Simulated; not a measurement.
# Al3Ni2: a trial structure relaxed

Aim: relax Al3Ni2 from this start, tetradymite type (R-3m, No. 166), and see where it ends.

Computed with an electronic-structure code (DFT PBE, scalar-relativistic, plane waves, PAW, unless a step's input says otherwise).

1 further run of the same task is left out (it didn't finish).

**1. The starting structure**

The structure is trigonal, space group R-3m (No. 166). The conventional cell has a = 3.235 Å, b = 3.235 Å, c = 22.497 Å, α = 90.00°, β = 90.00°, γ = 120.00°. Around Al (site symmetry -3m) lie 6 Ni at 2.40 Å. Al (site symmetry 3m) is surrounded by 3 Ni at 2.27 Å. Ni (site symmetry 3m) has 6 Al at 2.27 to 2.40 Å as nearest neighbours.

Structure file:

```cif
data_structure
_symmetry_space_group_name_H-M 'R-3m:H'
_symmetry_Int_Tables_number 166
_cell_length_a 3.2354
_cell_length_b 3.2354
_cell_length_c 22.4967
_cell_angle_alpha 90.000
_cell_angle_beta 90.000
_cell_angle_gamma 120.000
_cell_volume 203.94
loop_
_atom_site_label
_atom_site_type_symbol
_atom_site_symmetry_multiplicity
_atom_site_Wyckoff_symbol
_atom_site_fract_x
_atom_site_fract_y
_atom_site_fract_z
_atom_site_occupancy
Al1 Al 3 a 0.00000 0.00000 0.00000 1
Al2 Al 6 c 0.00000 0.00000 0.20950 1
Ni1 Ni 6 c 0.33333 0.66667 0.06667 1
```

**2. A first look at the start**

File input.yaml:

```yaml
crystal:
  lattice:
    - [1.6177116297, 0.9339862449, 7.498913997]
    - [-1.6177116297, 0.9339862449, 7.498913997]
    - [0.0, -1.8679724897, 7.498913997]
  atoms:
    - { symbol: Al, position: [0.0, 0.0, 0.0] }
    - { symbol: Al, position: [0.2095, 0.2095, 0.2095] }
    - { symbol: Al, position: [0.7905, 0.7905, 0.7905] }
    - { symbol: Ni, position: [0.4, 0.4, 0.4], spin: 2.0 }
    - { symbol: Ni, position: [0.6, 0.6, 0.6], spin: 2.0 }
basis:
  ecutwfc: 420
kpoints:
  mp_grid: { grid: [6, 6, 6] }
hamiltonian:
  xc: pbe
scf:
  occupations: { method: gaussian, width: 0.1 }
  lower_state_search: "off"
output:
  forces: true
  stress: true
  eigenvalues: true
  populations: true
magnetization:
  spin_polarized: true
```

Started as:

```sh
$ dft run input.yaml --threads 1 --pin off --max-ram 2560MiB --backend cpu --events-out ev --progress --plain --runs-dir out
```

Log, shortened:

```text
Warning: RAYON_NUM_THREADS=1 ignored (pool sized by the plan → 1); use --threads N
[...]
Pseudopotentials: kind: paw
Pseudopotential: Al, paw, valence charge 3, recommended cutoff 420 eV (normal), Al.paw
Pseudopotential: Ni, paw, valence charge 18, recommended cutoff 420 eV (normal), Ni.paw
Functional definition: PBE
[...]
Crystal: 5 atoms, lattice volume = 67.982 Å³
Basis set: ecut = 420 eV, 1345 PW (Γ), FFT grids on a1−a3, a2−a3, a3, exchange–correlation on 48×48×108 points (8 copies of the dense FFT grid, shifted against one another)
Bands: 30, of which v1, the nominal top of the filled ones, is band 23 counted from 1 (22 counted from 0)
Symmetry: 12 space group operations
Space group: R-3m (ITA 166), of the structure as read, at distance tolerance 4.1e-5 Å
Magnetic group: BNS 166.97 (UNI 1327), of the structure as read, at distance tolerance 4.1e-5 Å
[...]
WARN: the starting moments were not kept: the SCF closed with an absolute magnetisation of 2.6e-6 μB, where they sum to 4 μB in size (2 sites). That is at most 0.1 of that sum. Measured as dr2_m measures the in/out step, that magnetisation stands 1.5e-12 eV from none, at or under the [...]
E sigma→0 (E₀):  -13291.393723 eV
Entropy (-TS):   -0.010398 eV (-2.080 meV/atom)
Fermi energy:    11.503411 eV
[...]
--- Forces (eV/Å), atoms counted from 1 ---
  atom   1  Al    -0.00000000    -0.00000000    -0.00000000
  atom   2  Al     0.00000000    -0.00000000    -0.36476921
  atom   3  Al     0.00000000     0.00000000     0.36476921
  atom   4  Ni     0.00000000    -0.00000000    -1.17598444
  atom   5  Ni     0.00000000     0.00000000     1.17598444
[...]
--- Stress (GPa, compression-positive) ---
       11.711770       0.000000      -0.000000
        0.000000      11.711770       0.000000
        0.000000       0.000000      23.589591
  P = ⅓ Tr σ = 15.6710 GPa (156.710 kbar)
--- Band table (eV; the first three rows and the last of 64) ---
[...]
--- Löwdin populations: 5 sites ---
  site symbol       q [e]    m [muB]
     0     Al      3.2077     0.0000
     1     Al      3.0608     0.0000
     2     Al      3.0608     0.0000
     3     Ni     17.6705    -0.0000
     4     Ni     17.6705    -0.0000
  spilling = 0.007327 (of n_electrons = 45.000000)
```

Run time: 28 s. Hardware: 1 thread of an x86-64 CPU, shared host; peak memory 0.42 GiB.

By site:

| atom | Löwdin electrons |
| --- | --- |
| Al1 | 3.21 |
| Al2 | 3.06 |
| Al3 | 3.06 |
| Ni4 | 17.67 |
| Ni5 | 17.67 |

The Löwdin counts miss 0.33 of the 45 electrons, which the atomic orbitals do not span, so they are no charges.

The probe gives pressure 15.7 GPa, largest force 1.18 eV/Å, gap on this mesh none (metal). With stress or forces this large, a rough relaxation on a coarse mesh goes ahead of the careful one.

(Continued in part 2 of 4.)
